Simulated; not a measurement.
# Ge: a trial structure relaxed, part 2 of 3

Aim: relax Ge from this start, F type (C2/c, No. 15), and see where it ends.

DFT PBE, scalar-relativistic, plane waves, PAW. The steps go on from the part before.

## 3. A loose first relaxation

input.yaml reads:

```yaml
crystal:
  lattice:
    - [3.2522027027, -1.9394954299, 0.0]
    - [3.2522027027, 1.9394954299, 0.0]
    - [-1.8149892843, 0.0, 8.4159791968]
  atoms:
    - { symbol: Ge, position: [0.968, 0.602, 0.0997] }
    - { symbol: Ge, position: [0.398, 0.032, 0.4003] }
    - { symbol: Ge, position: [0.032, 0.398, 0.9003] }
    - { symbol: Ge, position: [0.602, 0.968, 0.5997] }
basis:
  ecutwfc: 420
kpoints:
  mp_grid: { grid: [6, 6, 2] }
hamiltonian:
  xc: pbe
scf:
  occupations: { method: gaussian, width: 0.1 }
  lower_state_search: "off"
output:
  forces: true
  stress: true
  eigenvalues: true
relax:
  adjacent_minimum: "off"
  f_tol: 0.04
  max_steps: 70
  cell: { stress_tol: 0.4 }
```

The log of the run:

```text
Warning: RAYON_NUM_THREADS=1 ignored (pool sized by the plan → 1); use --threads N
Engine: dft, x86_64-unknown-linux-gnu
Pseudopotentials: kind: paw
Pseudopotential: Ge, paw, valence charge 14, recommended cutoff 420 eV (normal), Ge.paw
Functional definition: PBE
  parameter kappa = 0.804
  parameter beta = 0.06672455060314922
  exchange = pbe_x(kappa = kappa, mu = beta*pi^2/3)
  correlation = pbe_c(beta = beta)
Crystal: 4 atoms, lattice volume = 106.170 Å³
Basis set: ecut = 420 eV, 2099 PW (Γ), exchange–correlation on 54×54×120 points (8 copies of the dense FFT grid, shifted against one another)
Bands: 34, of which v1, the nominal top of the filled ones, is band 28 counted from 1 (27 counted from 0)
Symmetry: 4 space group operations
Space group: C2/c (ITA 15), of the structure as read, at distance tolerance 4.7e-5 Å
k-points: 26 of 72
Non-local potential: Ge, projectors of the file, l = 0: 2, l = 1: 2, l = 2: 3, l = 3: 1
PAW form: soft (Blöchl's): semilocal exchange-correlation on the pseudo side does not see the compensation charge
PAW one-centre angular grid: Ge, 590 points (default); XC on 64 Gauss nodes
Initial density: superposition of atomic densities (neutral atoms: chi_scale 0, normalization atom), corrected by the library's trained network
Initial wavefunctions: pseudopotential atomic-orbital guess
Functional: x = pbe(κ = 0.804, μ = 0.2195149727645171), c = pbe(β = 0.06672455060314922)
SCF iter   1: F=—  HF=-17166.947119 eV  |F-HF|=—  |Δ(HF+E_count)|=         —  Δρ=3.13e-3  dr2=1.22e-2  ethr=1.77e-3  ⟨swp⟩=6.0  Hψ=3446  notcnv=0
preconditioner: auto → LDOS  [metal: Δε(μ)=0.048 eV  Ē_g=21.960 eV  σ=0.100 eV  W_gap=0.25  n_scr=30 (ndim 8)  ℏωp=27.0 eV  f_vac=0.011  D(μ)=2.93/eV (n_scr^D=22)  β→1.0]
SCF iter   2: F=—  HF=-17166.947864 eV  |F-HF|=—  |Δ(HF+E_count)|=   7.45e-4  Δρ=1.28e-3  dr2=1.30e-3  ethr=2.18e-5  ⟨swp⟩=2.0  Hψ=1821  notcnv=0
preconditioner: auto → Kerker (q_TF=auto, 2.452 Å⁻¹)  [metal: Δε(μ)=0.106 eV  Ē_g=22.060 eV  σ=0.100 eV  W_gap=0.49  n_scr=30 (ndim 8)  ℏωp=27.0 eV  f_vac=0.009  D(μ)=3.09/eV (n_scr^D=30)  β→0.5]
SCF iter   3: F=—  HF=-17166.947610 eV  |F-HF|=—  |Δ(HF+E_count)|=   2.54e-4  Δρ=4.91e-4  dr2=3.07e-4  ethr=2.32e-6  ⟨swp⟩=2.0  Hψ=1583  notcnv=0
SCF iter   4: F=—  HF=-17166.947677 eV  |F-HF|=—  |Δ(HF+E_count)|=   6.63e-5  Δρ=2.47e-4  dr2=7.57e-5  ethr=5.49e-7  ⟨swp⟩=2.0  Hψ=1581  notcnv=0
SCF iter   5: F=—  HF=-17166.947708 eV  |F-HF|=—  |Δ(HF+E_count)|=   3.14e-5  Δρ=6.94e-5  dr2=9.06e-6  ethr=1.35e-7  ⟨swp⟩=3.0  Hψ=1623  notcnv=0
SCF iter   6: F=—  HF=-17166.947710 eV  |F-HF|=—  |Δ(HF+E_count)|=   2.14e-6  Δρ=1.81e-5  dr2=5.25e-7  ethr=1.62e-8  ⟨swp⟩=2.0  Hψ=1064  notcnv=0
SCF iter   7: F=—  HF=-17166.947711 eV  |F-HF|=—  |Δ(HF+E_count)|=   3.55e-7  Δρ=7.68e-6  dr2=1.10e-7  ethr=1.79e-10  ⟨swp⟩=6.8  Hψ=3277  notcnv=0
SCF iter   8: F=-17166.947711 eV  HF=-17166.947711 eV  |F-HF|=3.95e-9  |Δ(HF+E_count)|=   1.05e-7  Δρ=2.09e-6  dr2=6.88e-9  ethr=1.79e-10  ⟨swp⟩=4.3  Hψ=2789  notcnv=0
SCF 1 converged in 8 iterations: F = -17166.947711 eV  dr2 = 6.88e-9
relax step   1: F+E_penalty+E_count = -17166.94771071 eV  Δ(F+E_penalty+E_count) = +0.000e0 eV  max|allowed force component| = 2.008e1 eV/Å  Δτ_max = 0.0000 Å  P = +30.564 GPa  Ω = 106.170 Å³  (8 SCF iters, dr2 threshold 1.00e-7 eV, accepted)
Crystal: 4 atoms, lattice volume = 102.986 Å³
Basis set: ecut = 420 eV, 2025 PW (Γ), exchange–correlation on 54×54×120 points (8 copies of the dense FFT grid, shifted against one another)
Initial density: handed on by an earlier stage of this run
Initial wavefunctions: those handed on with the density
iter 1 solved again at ethr=7.58e-4 eV; its pass at ethr=3.10e-3 eV (dr2=4.25e-1 eV) is discarded
SCF iter   1: F=—  HF=-17175.822461 eV  |F-HF|=—  |Δ(HF+E_count)|=         —  Δρ=1.50e-2  dr2=4.22e-1  ethr=7.58e-4  ⟨swp⟩=1.0  Hψ=4894  notcnv=0
preconditioner: auto → Kerker (q_TF=auto, 2.465 Å⁻¹)  [metal: Δε(μ)=0.070 eV  Ē_g=21.608 eV  σ=0.100 eV  W_gap=0.38  n_scr=30 (ndim 8)  ℏωp=27.4 eV  f_vac=0.000  D(μ)=2.33/eV (n_scr^D=16)]
SCF iter   2: F=—  HF=-17175.762373 eV  |F-HF|=—  |Δ(HF+E_count)|=   6.01e-2  Δρ=9.16e-3  dr2=1.79e-1  ethr=7.53e-4  ⟨swp⟩=2.0  Hψ=1037  notcnv=0
SCF iter   3: F=—  HF=-17175.714043 eV  |F-HF|=—  |Δ(HF+E_count)|=   4.83e-2  Δρ=1.79e-3  dr2=6.34e-3  ethr=3.19e-4  ⟨swp⟩=2.0  Hψ=1219  notcnv=0
SCF iter   4: F=—  HF=-17175.713787 eV  |F-HF|=—  |Δ(HF+E_count)|=   2.56e-4  Δρ=8.01e-4  dr2=6.77e-4  ethr=1.13e-5  ⟨swp⟩=2.0  Hψ=1633  notcnv=0
SCF iter   5: F=—  HF=-17175.713258 eV  |F-HF|=—  |Δ(HF+E_count)|=   5.28e-4  Δρ=3.54e-4  dr2=1.94e-4  ethr=1.21e-6  ⟨swp⟩=2.0  Hψ=1598  notcnv=0
SCF iter   6: F=—  HF=-17175.713260 eV  |F-HF|=—  |Δ(HF+E_count)|=   1.14e-6  Δρ=1.20e-4  dr2=2.73e-5  ethr=3.47e-7  ⟨swp⟩=2.1  Hψ=1583  notcnv=0
SCF iter   7: F=—  HF=-17175.713267 eV  |F-HF|=—  |Δ(HF+E_count)|=   7.26e-6  Δρ=3.54e-5  dr2=1.96e-6  ethr=4.87e-8  ⟨swp⟩=2.0  Hψ=1033  notcnv=0
SCF iter   8: F=-17175.713268 eV  HF=-17175.713268 eV  |F-HF|=4.44e-8  |Δ(HF+E_count)|=   1.02e-6  Δρ=9.20e-6  dr2=1.09e-7  ethr=7.14e-10  ⟨swp⟩=5.4  Hψ=3298  notcnv=0
SCF 2 converged in 8 iterations: F = -17175.713268 eV  dr2 = 1.09e-7
relax step   2: F+E_penalty+E_count = -17175.71326786 eV  Δ(F+E_penalty+E_count) = -8.766e0 eV  max|allowed force component| = 4.884e0 eV/Å  Δτ_max = 0.1969 Å  P = +2.855 GPa  Ω = 102.986 Å³  energy of the carried Pulay correction = +5.526e-4 eV  (8 SCF iters, dr2 threshold 4.00e-7 eV, accepted)
Crystal: 4 atoms, lattice volume = 98.515 Å³
Basis set: ecut = 420 eV, 1927 PW (Γ), exchange–correlation on 54×54×120 points (8 copies of the dense FFT grid, shifted against one another)
iter 1 solved again at ethr=5.01e-5 eV; its pass at ethr=3.10e-3 eV (dr2=2.81e-2 eV) is discarded
SCF iter   1: F=—  HF=-17176.958576 eV  |F-HF|=—  |Δ(HF+E_count)|=         —  Δρ=5.37e-3  dr2=2.80e-2  ethr=5.01e-5  ⟨swp⟩=1.2  Hψ=4350  notcnv=0
preconditioner: auto → Resta (q_TF=auto, 2.483 Å⁻¹)  ε∞=2.7  [insulator: Δε(μ)=0.109 eV  Ē_g=21.619 eV  σ=0.100 eV  W_gap=0.56  n_scr=30 (ndim 8)  ℏωp=28.0 eV  f_vac=0.000  D(μ)=1.12/eV (n_scr^D=2)  ε∞_Penn≈2.7]
SCF iter   2: F=—  HF=-17176.954147 eV  |F-HF|=—  |Δ(HF+E_count)|=   4.43e-3  Δρ=2.82e-3  dr2=6.26e-3  ethr=5.00e-5  ⟨swp⟩=2.0  Hψ=1005  notcnv=0
SCF iter   3: F=—  HF=-17176.953733 eV  |F-HF|=—  |Δ(HF+E_count)|=   4.14e-4  Δρ=4.19e-4  dr2=1.40e-4  ethr=1.12e-5  ⟨swp⟩=2.0  Hψ=1063  notcnv=0
SCF iter   4: F=—  HF=-17176.953798 eV  |F-HF|=—  |Δ(HF+E_count)|=   6.45e-5  Δρ=5.13e-5  dr2=2.23e-6  ethr=2.50e-7  ⟨swp⟩=2.0  Hψ=1107  notcnv=0
SCF iter   5: F=—  HF=-17176.953800 eV  |F-HF|=—  |Δ(HF+E_count)|=   2.16e-6  Δρ=2.54e-5  dr2=3.80e-7  ethr=3.98e-9  ⟨swp⟩=2.0  Hψ=1614  notcnv=0
SCF iter   6: F=-17176.953799 eV  HF=-17176.953799 eV  |F-HF|=8.36e-9  |Δ(HF+E_count)|=   6.33e-7  Δρ=6.39e-6  dr2=2.88e-8  ethr=6.78e-10  ⟨swp⟩=5.0  Hψ=3739  notcnv=0
SCF 3 converged in 6 iterations: F = -17176.953799 eV  dr2 = 2.88e-8
relax step   3: F+E_penalty+E_count = -17176.95379910 eV  Δ(F+E_penalty+E_count) = -1.241e0 eV  max|allowed force component| = 2.923e0 eV/Å  Δτ_max = 0.1350 Å  P = -0.560 GPa  Ω = 98.515 Å³  energy of the carried Pulay correction = +1.358e-3 eV  (6 SCF iters, dr2 threshold 4.00e-7 eV, accepted)
[... from here on, the SCF cycles and remarks between the steps are left out ...]
relax step   4: F+E_penalty+E_count = -17177.98842573 eV  Δ(F+E_penalty+E_count) = -1.035e0 eV  max|allowed force component| = 1.078e0 eV/Å  Δτ_max = 0.1782 Å  P = -2.247 GPa  Ω = 92.735 Å³  energy of the carried Pulay correction = +2.452e-3 eV  (7 SCF iters, dr2 threshold 4.00e-7 eV, accepted)
relax step   5: F+E_penalty+E_count = -17178.25657337 eV  Δ(F+E_penalty+E_count) = -2.681e-1 eV  max|allowed force component| = 2.008e-1 eV/Å  Δτ_max = 0.1054 Å  P = -0.397 GPa  Ω = 88.390 Å³  energy of the carried Pulay correction = +3.318e-3 eV  (7 SCF iters, dr2 threshold 4.00e-7 eV, accepted)
relax step   6: F+E_penalty+E_count = -17178.35446429 eV  Δ(F+E_penalty+E_count) = -9.789e-2 eV  max|allowed force component| = 3.462e-1 eV/Å  Δτ_max = 0.1173 Å  P = +0.285 GPa  Ω = 86.261 Å³  energy of the carried Pulay correction = +3.757e-3 eV  (6 SCF iters, dr2 threshold 4.00e-7 eV, accepted)
relax step   7: F+E_penalty+E_count = -17178.56435476 eV  Δ(F+E_penalty+E_count) = -2.099e-1 eV  max|allowed force component| = 4.734e-1 eV/Å  Δτ_max = 0.1233 Å  P = -0.155 GPa  Ω = 85.324 Å³  energy of the carried Pulay correction = +3.953e-3 eV  (6 SCF iters, dr2 threshold 4.00e-7 eV, accepted)
relax step   8: F+E_penalty+E_count = -17178.67337545 eV  Δ(F+E_penalty+E_count) = -1.090e-1 eV  max|allowed force component| = 3.184e-1 eV/Å  Δτ_max = 0.0569 Å  P = +0.708 GPa  Ω = 83.160 Å³  energy of the carried Pulay correction = +4.413e-3 eV  (6 SCF iters, dr2 threshold 4.00e-7 eV, accepted)
relax step   9: F+E_penalty+E_count = -17178.68636299 eV  Δ(F+E_penalty+E_count) = -1.299e-2 eV  max|allowed force component| = 4.651e-1 eV/Å  Δτ_max = 0.1951 Å  P = -1.301 GPa  Ω = 85.167 Å³  energy of the carried Pulay correction = +3.986e-3 eV  (7 SCF iters, dr2 threshold 4.00e-7 eV, accepted)
relax step  10: F+E_penalty+E_count = -17178.77576945 eV  Δ(F+E_penalty+E_count) = -8.941e-2 eV  max|allowed force component| = 1.011e-1 eV/Å  Δτ_max = 0.0938 Å  P = +0.255 GPa  Ω = 81.751 Å³  energy of the carried Pulay correction = +4.719e-3 eV  (6 SCF iters, dr2 threshold 4.00e-7 eV, accepted)
relax step  11: F+E_penalty+E_count = -17178.88720150 eV  Δ(F+E_penalty+E_count) = -1.114e-1 eV  max|allowed force component| = 8.716e-2 eV/Å  Δτ_max = 0.1902 Å  P = -0.444 GPa  Ω = 80.532 Å³  energy of the carried Pulay correction = +4.987e-3 eV  (7 SCF iters, dr2 threshold 4.00e-7 eV, accepted)
relax step  12: F+E_penalty+E_count = -17178.93646020 eV  Δ(F+E_penalty+E_count) = -4.926e-2 eV  max|allowed force component| = 2.351e-1 eV/Å  Δτ_max = 0.1210 Å  P = +0.522 GPa  Ω = 79.415 Å³  energy of the carried Pulay correction = +5.235e-3 eV  (7 SCF iters, dr2 threshold 4.00e-7 eV, accepted)
relax step  13: F+E_penalty+E_count = -17178.88992609 eV  Δ(F+E_penalty+E_count) = +4.653e-2 eV  max|allowed force component| = 2.963e-1 eV/Å  Δτ_max = 0.1953 Å  P = +2.955 GPa  Ω = 76.072 Å³  energy of the carried Pulay correction = +5.998e-3 eV  (7 SCF iters, dr2 threshold 4.00e-7 eV, rejected (line search))
relax step  14: F+E_penalty+E_count = -17179.00819795 eV  Δ(F+E_penalty+E_count) = -7.174e-2 eV  max|allowed force component| = 1.392e-1 eV/Å  Δτ_max = 0.0481 Å  P = -0.130 GPa  Ω = 79.365 Å³  energy of the carried Pulay correction = +5.247e-3 eV  (8 SCF iters, accepted)
relax step  15: F+E_penalty+E_count = -17179.02271248 eV  Δ(F+E_penalty+E_count) = -1.451e-2 eV  max|allowed force component| = 7.352e-2 eV/Å  Δτ_max = 0.0903 Å  P = -0.356 GPa  Ω = 79.235 Å³  energy of the carried Pulay correction = +5.276e-3 eV  (6 SCF iters, dr2 threshold 4.00e-7 eV, accepted)
relax step  16: F+E_penalty+E_count = -17179.03708405 eV  Δ(F+E_penalty+E_count) = -1.437e-2 eV  max|allowed force component| = 8.900e-3 eV/Å  Δτ_max = 0.0333 Å  P = +0.081 GPa  Ω = 78.713 Å³  energy of the carried Pulay correction = +5.393e-3 eV  (5 SCF iters, dr2 threshold 4.00e-7 eV, accepted)
relax step  17: F+E_penalty+E_count = -17179.06697134 eV  Δ(F+E_penalty+E_count) = -2.989e-2 eV  max|allowed force component| = 8.788e-3 eV/Å  Δτ_max = 0.0000 Å  P = +0.720 GPa  Ω = 78.713 Å³  stress off target by 1.92e0 GPa  SCF on the basis re-selected at this cell (its energy is not comparable with the rows above)  (6 SCF iters)
relax step  18: F+E_penalty+E_count = -17179.07171524 eV  Δ(F+E_penalty+E_count) = -4.744e-3 eV  max|allowed force component| = 4.087e-3 eV/Å  Δτ_max = 0.0053 Å  P = +0.470 GPa  Ω = 78.946 Å³  energy of the carried Pulay correction = -3.395e-5 eV  (4 SCF iters, dr2 threshold 4.00e-7 eV, accepted)
relax step  19: F+E_penalty+E_count = -17179.07282111 eV  Δ(F+E_penalty+E_count) = -1.106e-3 eV  max|allowed force component| = 8.078e-4 eV/Å  Δτ_max = 0.0010 Å  P = -0.169 GPa  Ω = 79.674 Å³  energy of the carried Pulay correction = -1.619e-4 eV  (4 SCF iters, dr2 threshold 4.00e-7 eV, accepted)
iter 1 solved again at ethr=9.88e-8 eV; its pass at ethr=3.10e-3 eV (dr2=5.53e-5 eV) is discarded
SCF iter   1: F=—  HF=-17179.070537 eV  |F-HF|=—  |Δ(HF+E_count)|=         —  Δρ=6.15e-4  dr2=6.34e-6  ethr=9.88e-8  ⟨swp⟩=2.7  Hψ=5036  notcnv=0
preconditioner: auto → Kerker (q_TF=auto, 2.573 Å⁻¹)  [metal: Δε(μ)=0.019 eV  Ē_g=22.492 eV  σ=0.100 eV  W_gap=0.11  n_scr=28 (ndim 8)  ℏωp=31.1 eV  f_vac=0.000  D(μ)=1.61/eV (n_scr^D=4)]
SCF iter   2: F=—  HF=-17179.072366 eV  |F-HF|=—  |Δ(HF+E_count)|=   1.83e-3  Δρ=3.12e-4  dr2=1.79e-6  ethr=1.13e-8  ⟨swp⟩=2.0  Hψ=1071  notcnv=0
SCF iter   3: F=—  HF=-17179.072997 eV  |F-HF|=—  |Δ(HF+E_count)|=   6.30e-4  Δρ=1.13e-5  dr2=6.55e-8  ethr=3.20e-9  ⟨swp⟩=2.0  Hψ=1061  notcnv=0
SCF iter   4: F=—  HF=-17179.072997 eV  |F-HF|=—  |Δ(HF+E_count)|=   4.22e-7  Δρ=5.12e-6  dr2=2.01e-8  ethr=1.17e-10  ⟨swp⟩=2.0  Hψ=1605  notcnv=0
SCF iter   5: F=—  HF=-17179.072997 eV  |F-HF|=—  |Δ(HF+E_count)|=   3.03e-8  Δρ=3.05e-6  dr2=8.37e-9  ethr=3.58e-11  ⟨swp⟩=2.1  Hψ=1594  notcnv=0
SCF iter   6: F=-17179.072997 eV  HF=-17179.072997 eV  |F-HF|=6.69e-10  |Δ(HF+E_count)|=   9.26e-9  Δρ=1.08e-6  dr2=1.19e-9  ethr=4.57e-12  ⟨swp⟩=2.3  Hψ=2791  notcnv=0
SCF 20 converged in 6 iterations: F = -17179.072997 eV  dr2 = 1.19e-9
relax step  20: F+E_penalty+E_count = -17179.07299723 eV  Δ(F+E_penalty+E_count) = -1.761e-4 eV  max|allowed force component| = 8.064e-4 eV/Å  Δτ_max = 0.0000 Å  P = -0.169 GPa  Ω = 79.674 Å³  stress off target by 3.37e-1 GPa  SCF on the basis re-selected at this cell (its energy is not comparable with the rows above)  (6 SCF iters)
basis re-selected at this cell: Δ(F+E_penalty+E_count) = -1.761e-4 eV, ΔP = +0.000 GPa vs the last step (what re-selecting the basis moved, of the pressure what is left beyond the Pulay correction that the steps carried, after the strain that the cell walked since its last selection, with what the two solves' SCF thresholds leave and, on support functions, any second-order correction that the steps lacked; it is no measure of the basis error at this ecutwfc). This SCF's stress stands 3.37e-1 GPa from its target on what of the cell is left free (relax.cell.stress_tol is 4.00e-1 GPa) and its largest allowed force component is 8.06e-4 eV/Å (relax.f_tol is 4.00e-2 eV/Å): within both
SCF converged after 6 iterations
Free energy (F): -17179.072997 eV
Harris-Foulkes:  -17179.072997 eV  (|F-HF|=6.69e-10)
Internal energy: -17179.064954 eV  (E = F + TS)
E sigma→0 (E₀):  -17179.068976 eV
Entropy (-TS):   -0.008043 eV (-2.011 meV/atom)
Fermi energy:    9.768079 eV
--- Per-component energies (eV) ---
  E_band       = -503.257883
  E_kinetic    = 441.348910
  E_local      = -8890.660484  (includes V_loc(G=0)·N_el)
  E_nonlocal   = 1665.189029
  E_hartree    = 3886.597592
  E_xc         = -301.725838
  E_vxc        = -257.462147  (∫ρ·V_xc dr)
  E_paw        = -8070.354624  (= ΣΔE_a)
  E_vpaw       = -1234.871124  (= ΣTr[D̂ρ^β])
  E_aug_tail   = 0.001480  (compensation charges beyond the density's cutoff)
  E_ewald      = -5909.461019
  E_smearing   = -0.008043  (= −TS)
  E_closure    = 0.000000  (closes the sum)
  Σ components = -17179.072997   (vs F -17179.072997, Δ=0.00e0)
--- Forces (eV/Å), atoms counted from 1 ---
  atom   1  Ge    -0.00080639     0.00010256     0.00067546
  atom   2  Ge     0.00080639     0.00010256    -0.00067546
  atom   3  Ge     0.00080639    -0.00010256    -0.00067546
  atom   4  Ge    -0.00080639    -0.00010256     0.00067546
  max |Σ_I F_I| component: 0.00e0 eV/Å
--- Stress (GPa, compression-positive) ---
       -0.111660       0.000000       0.220542
        0.000000      -0.337257       0.000000
        0.220542       0.000000      -0.057946
  P = ⅓ Tr σ = -0.1690 GPa (-1.690 kbar)
--- Band table (eV; the first three rows and the last of 26) ---
  k-point 0: bands = ["-14.6786", "-14.6528", "-14.5736", "-14.5683", "-14.5526", "-14.5219", "-14.5219", "-14.5004", "-14.5001", "-14.4986", "-14.4985", "-14.4890", "-14.4889", "-14.4810", "-14.4808", "-14.4312", "-14.4284", "-14.4156", "-14.3546", "-14.3385", "-2.7308", "1.0170", "1.0195", "9.3621", "9.7541", "10.5524", "10.6956", "10.9856", "10.9873", "11.2516", "11.2565", "12.5885", "12.5900", "16.3792"]
  k-point 1: bands = ["-14.6336", "-14.6336", "-14.6080", "-14.6080", "-14.5510", "-14.5510", "-14.5442", "-14.5442", "-14.5317", "-14.5317", "-14.4497", "-14.4497", "-14.4453", "-14.4453", "-14.4339", "-14.4339", "-14.4044", "-14.4044", "-14.3856", "-14.3856", "-1.7803", "-1.7803", "5.3445", "5.3445", "9.9028", "9.9028", "10.4795", "10.4795", "12.0057", "12.0057", "13.6114", "13.6114", "13.6634", "13.6634"]
  k-point 2: bands = ["-14.6685", "-14.6266", "-14.5702", "-14.5621", "-14.5576", "-14.5534", "-14.5394", "-14.5183", "-14.5117", "-14.4975", "-14.4778", "-14.4755", "-14.4736", "-14.4622", "-14.4476", "-14.4403", "-14.4311", "-14.4253", "-14.3778", "-14.3546", "-2.3610", "0.9813", "1.6585", "7.1473", "7.7294", "9.4229", "9.4437", "10.2498", "10.3065", "12.6315", "13.1137", "13.4711", "14.3424", "16.1644"]
  k-point 25: bands = ["-14.5994", "-14.5994", "-14.5603", "-14.5603", "-14.5400", "-14.5400", "-14.5056", "-14.5056", "-14.4953", "-14.4953", "-14.4904", "-14.4904", "-14.4865", "-14.4865", "-14.4838", "-14.4838", "-14.4297", "-14.4297", "-14.3897", "-14.3897", "0.4021", "0.4021", "2.5770", "2.5770", "6.9848", "6.9848", "8.6490", "8.6490", "9.3686", "9.3686", "15.9639", "15.9639", "16.1497", "16.1497"]
--- Relaxed structure (18 steps of the walk, 17 accepted, 2 SCFs on fresh bases) ---
  F+E_penalty+E_count = -17179.07299723 eV   max|allowed force component| = 8.064e-4 eV/Å   (the final SCF, on the basis selected at the relaxed cell)
  cell:  # Å, volume = 79.6744 Å³
    - [3.304507185513495, -1.901426291124227, 0.8762137774366607]
    - [3.304507185513495, 1.9014262911242275, 0.8762137774366605]
    - [0.4232675257647114, -4.359958026111796e-16, 6.452428662625191]
  atoms:
    - { symbol: Ge, position: [1.1250524196352978, 0.6250371675185117, 0.1249681477279623] }
    - { symbol: Ge, position: [0.37496283248148843, -0.12505241963529795, 0.37503185227203767] }
    - { symbol: Ge, position: [-0.12505241963529795, 0.37496283248148843, 0.8750318522720377] }
    - { symbol: Ge, position: [0.6250371675185117, 1.1250524196352978, 0.6249681477279623] }
```

Wall time 67 s (1 thread of an x86-64 CPU, shared host); peak memory 0.45 GiB.

The steps of the relaxation:

```
step  E - E(step 1) (eV/cell)  largest force component (eV/Å)  pressure (GPa)  volume (Å³)
   1                   0.0000                         20.0806           30.56       106.17
   2                  -8.7656                          4.8844            2.85       102.99
   3                 -10.0061                          2.9227           -0.56        98.52
   4                 -11.0407                          1.0777           -2.25        92.74
   5                 -11.3089                          0.2008           -0.40        88.39
   6                 -11.4068                          0.3462            0.28        86.26
   7                 -11.6166                          0.4734           -0.15        85.32
   8                 -11.7257                          0.3184            0.71        83.16
   9                 -11.7387                          0.4651           -1.30        85.17
  10                 -11.8281                          0.1011            0.25        81.75
  11                 -11.9395                          0.0872           -0.44        80.53
  12                 -11.9887                          0.2351            0.52        79.42
  13                 -11.9422                          0.2963            2.95        76.07
  14                 -12.0605                          0.1392           -0.13        79.37
  15                 -12.0750                          0.0735           -0.36        79.24
  16                 -12.0894                          0.0089            0.08        78.71
  17                 -12.1193                          0.0088            0.72        78.71
  18                 -12.1240                          0.0041            0.47        78.95
  19                 -12.1251                          0.0008           -0.17        79.67
  20                 -12.1253                          0.0008           -0.17        79.67
```

Step 1 is the start. Steps 17, 20 each repeat the geometry before them on a plane-wave basis chosen anew, so the energy can jump there without any move. The walk judges its steps with a correction for the finite basis (Pulay term) that this column leaves out, so accepted steps can climb here and lower ones be refused.

Lengths and angles in the start's conventional setting:

|  | before | after | change |
| --- | --- | --- | --- |
| a (Å) | 6.504 | 6.837 | +5.1 % |
| b (Å) | 3.879 | 3.803 | -2.0 % |
| c (Å) | 8.609 | 6.466 | -24.9 % |
| β (°) | 102.17 | 71.40 | -30.1 % |
| volume (Å³/atom) | 26.54 | 19.92 | -25.0 % |
| shortest distance (Å) | 1.759 | 2.701 | +53.5 % |
| space group (0.01 Å) | C2/c | C2/m | changed |

(Part 2 of 3 ends here.)
